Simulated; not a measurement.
# Bi2O: from a guess to a relaxed structure, part 4 of 4

Where does this trial cell of Bi2O go when cell and atoms are let free?

DFT PBE, scalar-relativistic, plane waves, PAW. The steps go on from the part before.

### 5 Variant: mixing.algorithm msr1, mixing.beta 0.05

input.yaml reads:

```yaml
crystal:
  lattice:
    - [-3.2601889239, 3.2601889239, 3.0738470625]
    - [3.2601889239, -3.2601889239, 3.0738470625]
    - [3.2601889239, 3.2601889239, -3.0738470625]
  atoms:
    - { symbol: Bi, position: [0.6959853276, 0.1959853276, 0.8919706552] }
    - { symbol: Bi, position: [0.1959853276, 0.3040146724, 0.5] }
    - { symbol: Bi, position: [0.3040146724, 0.8040146724, 0.1080293448] }
    - { symbol: Bi, position: [0.8040146724, 0.6959853276, 0.5] }
    - { symbol: O, position: [0.25, 0.25, 0.0] }
    - { symbol: O, position: [0.75, 0.75, 0.0] }
basis:
  ecutwfc: 420
kpoints:
  mp_grid: { grid: [8, 8, 8] }
hamiltonian:
  xc: pbe
scf:
  occupations: { method: gaussian, width: 0.1 }
  mixing: { algorithm: msr1, beta: 0.05 }
output:
  forces: true
  eigenvalues: true
  stress: true
```

Launch:

```sh
> dft run input.yaml --threads 1 --pin off --max-ram 2560MiB --backend cpu --events-out ev --progress --plain --runs-dir out
```

Output, cut to the lines that bear on the results:

```text
Warning: RAYON_NUM_THREADS=1 ignored (pool sized by the plan → 1); use --threads N
[...]
Pseudopotentials: kind: paw
Pseudopotential: Bi, paw, valence charge 15, recommended cutoff 420 eV (normal), Bi.paw
Pseudopotential: O, paw, valence charge 6, recommended cutoff 420 eV (normal), O.paw
Functional definition: PBE
[...]
Crystal: 6 atoms, lattice volume = 130.686 Å³
[...]
  atom   3  Bi    -0.00040260    -0.00040260     0.00000000
  atom   4  Bi     0.00040260    -0.00040260    -0.00000000
  atom   5  O      0.00000000     0.00000000    -0.00000000
  atom   6  O     -0.00000000     0.00000000     0.00000000
[...]
--- Stress (GPa, compression-positive) ---
       -0.005935      -0.000000      -0.000000
       -0.000000      -0.005935       0.000000
       -0.000000       0.000000      -0.038338
  P = ⅓ Tr σ = -0.0167 GPa (-0.167 kbar)
--- Band table (eV; the first three rows and the last of 59) ---
[...]
```

Run time: 20 s. Hardware: 1 thread of Intel Xeon at 2.70GHz, shared host; peak memory 0.55 GiB.

| run | ending | energy change | pressure (GPa) | gap (eV) | force (eV/Å) | cycles | time |
| --- | --- | --- | --- | --- | --- | --- | --- |
| step 4 | converged | 0 | 0.0 | 0.00 | 0.00 | - | 2.7 min |
| variant | converged | 0.0 meV/atom | 0.0 | 0.00 | 0.00 | 8 | 20 s |

The changed mixing doesn't alter the result here (within 0.5 meV/atom).

### 6 Outcome

The summary covers parts 1 to 4. Changes of volume or cell count from the first structure of part 1.

| quantity | value |
| --- | --- |
| symmetry at the end (tolerance 0.05 Å) | space group I4/mcm (No. 140) |
| conventional cell | a = 6.520 Å, b = 6.520 Å, c = 6.148 Å, α = 90.00°, β = 90.00°, γ = 90.00° |
| volume | 21.78 Å³/atom |
| energy over the elements (uncorrected; H, N, O, F and Cl as molecules) | -0.05 eV/atom |
| gap on the mesh | none (metal) |

The space group I4/mcm (No. 140) is kept, and the volume per atom shrinks by 27.3 % from the first guess. The formation energy of this structure is too near zero to say whether it is bound against the elements. No finished test with a distortion of lower symmetry is shown, so the end may be a saddle point. The runs treat Bi without spin-orbit coupling.
